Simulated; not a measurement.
# C3O: what a guessed cell relaxes into

Where does this trial cell of C3O go when cell and atoms are let free?

Method: DFT PBE+D3(BJ), scalar-relativistic, plane waves, PAW.

**1. The starting structure**

The structure is cubic, space group Pm-3m (No. 221). Conventional cell: a = 3.560 Å, b = 3.560 Å, c = 3.560 Å, α = 90.00°, β = 90.00°, γ = 90.00°. C (site symmetry 4/mmm) is surrounded by 8 C at 2.52 Å and 4 O at 2.52 Å. O (site symmetry m-3m) has 12 C at 2.52 Å as nearest neighbours.

Coordinates:

```
CELL_PARAMETERS angstrom
3.55951 0.00000 0.00000
0.00000 3.55951 0.00000
0.00000 0.00000 3.55951
ATOMIC_POSITIONS crystal
C 0.00000 0.50000 0.50000
C 0.50000 0.50000 0.00000
C 0.50000 0.00000 0.50000
O 0.00000 0.00000 0.00000
```

Recipe of the guess: species swapped into a database cell of CePb3 (Pm-3m, No. 221), with O on the Ce sites and C on the Pb sites. Its size is a rough estimate.

**2. A first look at the guess**

The input, input.yaml:

```yaml
crystal:
  lattice:
    - [3.55951011, 0.0, 0.0]
    - [0.0, 3.55951011, 0.0]
    - [0.0, 0.0, 3.55951011]
  atoms:
    - { symbol: C, position: [0.0, 0.5, 0.5] }
    - { symbol: C, position: [0.5, 0.5, 0.0] }
    - { symbol: C, position: [0.5, 0.0, 0.5] }
    - { symbol: O, position: [0.0, 0.0, 0.0] }
basis:
  ecutwfc: 420
kpoints:
  mp_grid: { grid: [6, 6, 6] }
hamiltonian:
  xc: pbe
  dispersion: d3bj
scf:
  occupations: { method: gaussian, width: 0.1 }
  lower_state_search: "off"
output:
  forces: true
  stress: true
  eigenvalues: true
```

Started as:

```
dft run input.yaml --threads 1 --pin off --max-ram 2560MiB --backend cpu --events-out ev --progress --plain --runs-dir out
```

The program printed, shortened:

```text
Warning: RAYON_NUM_THREADS=1 ignored (pool sized by the plan → 1); use --threads N
[...]
Pseudopotentials: kind: paw
Pseudopotential: C, paw, valence charge 4, recommended cutoff 420 eV (normal), C.paw
Pseudopotential: O, paw, valence charge 6, recommended cutoff 420 eV (normal), O.paw
Functional definition: PBE
[...]
Crystal: 4 atoms, lattice volume = 45.099 Å³
Basis set: ecut = 420 eV, 895 PW (Γ), exchange–correlation on 48×48×48 points (8 copies of the dense FFT grid, shifted against one another)
Bands: 13, of which v1, the nominal top of the filled ones, is band 9 counted from 1 (8 counted from 0)
Symmetry: 48 space group operations
Space group: Pm-3m (ITA 221), of the structure as read, at distance tolerance 3.6e-5 Å
[...]
Free energy (F): -1301.193771 eV
[...]
E sigma→0 (E₀):  -1301.185205 eV
Entropy (-TS):   -0.017132 eV (-4.283 meV/atom)
Fermi energy:    3.844422 eV
[...]
--- Forces (eV/Å), atoms counted from 1 ---
  atom   1  C      0.00000000     0.00000000    -0.00000000
  atom   2  C      0.00000000     0.00000000    -0.00000000
  atom   3  C      0.00000000    -0.00000000    -0.00000000
  atom   4  O     -0.00000000    -0.00000000     0.00000000
[...]
--- Stress (GPa, compression-positive) ---
      -28.172216      -0.000000       0.000000
       -0.000000     -28.172216       0.000000
        0.000000       0.000000     -28.172216
  P = ⅓ Tr σ = -28.1722 GPa (-281.722 kbar)
--- Band table (eV; the first three rows and the last of 20) ---
  k-point 0: bands = ["-13.5740", "-7.6446", "-2.4220", "-2.4220", "-0.2232", "-0.2232", "-0.2232", "3.7831", "3.7831", "3.7831", "5.6513", "5.6513", "5.6513"]
[...]
```

Wall time 1.3 s (1 thread of Arm Neoverse V2, shared host); peak memory 0.27 GiB.

Read-out: pressure -28.2 GPa, largest force 0.00 eV/Å, gap on this mesh none (metal). A cheap, loose relaxation comes first.

**3. Spin check on a coarse mesh**

The input, input.yaml:

```yaml
crystal:
  lattice:
    - [3.55951011, 0.0, 0.0]
    - [0.0, 3.55951011, 0.0]
    - [0.0, 0.0, 3.55951011]
  atoms:
    - { symbol: C, position: [0.0, 0.5, 0.5], spin: 1.0 }
    - { symbol: C, position: [0.5, 0.5, 0.0], spin: 1.0 }
    - { symbol: C, position: [0.5, 0.0, 0.5], spin: 1.0 }
    - { symbol: O, position: [0.0, 0.0, 0.0], spin: 1.0 }
basis:
  ecutwfc: 420
kpoints:
  mp_grid: { grid: [6, 6, 6] }
hamiltonian:
  xc: pbe
  dispersion: d3bj
scf:
  occupations: { method: gaussian, width: 0.1 }
  lower_state_search: "off"
output:
  forces: true
  stress: true
  eigenvalues: true
  populations: true
magnetization:
  spin_polarized: true
```

Started as:

```
dft run input.yaml --threads 1 --pin off --max-ram 2560MiB --backend cpu --events-out ev --progress --plain --runs-dir out
```

The program printed, shortened:

```text
[...]
SCF converged after 21 iterations
Magnetization: -0.0000 μB (9.0000 up, 9.0000 down)
Absolute magnetization: 0.0000 μB (∫|ρ↑−ρ↓|, with the PAW one-centre terms)
Spin contamination: 0.0000 ħ² per cell (⟨S²⟩ above its minimum at these occupations)
[...]
--- Band table (eV; the first three rows and the last of 40) ---
  k-point 0 ↑: bands = ["-13.5740", "-7.6446", "-2.4220", "-2.4220", "-0.2232", "-0.2232", "-0.2232", "3.7831", "3.7831", "3.7831", "5.6513", "5.6513", "5.6513", "8.1055", "8.1055"]
[...]
--- Löwdin populations: 4 sites ---
  site symbol       q [e]    m [muB]
     0      C      3.8902    -0.0000
     1      C      3.8902    -0.0000
     2      C      3.8902    -0.0000
     3      O      6.2840     0.0000
  spilling = 0.002520 (of n_electrons = 18.000000)
```

Wall time 3.3 s (1 thread of Arm Neoverse V2, shared host); peak memory 0.27 GiB.

By site:

```
atom  Löwdin electrons
  C1              3.89
  C2              3.89
  C3              3.89
  O4              6.28
```

The same cell is solved with trial moments on C and O. The largest site moment that stays is 0.00 μB and the cell's total 0.00 μB. The workflow keeps spin only above 0.25 μB on a site, so the next run goes without spin.

[end of part 1 of 3]
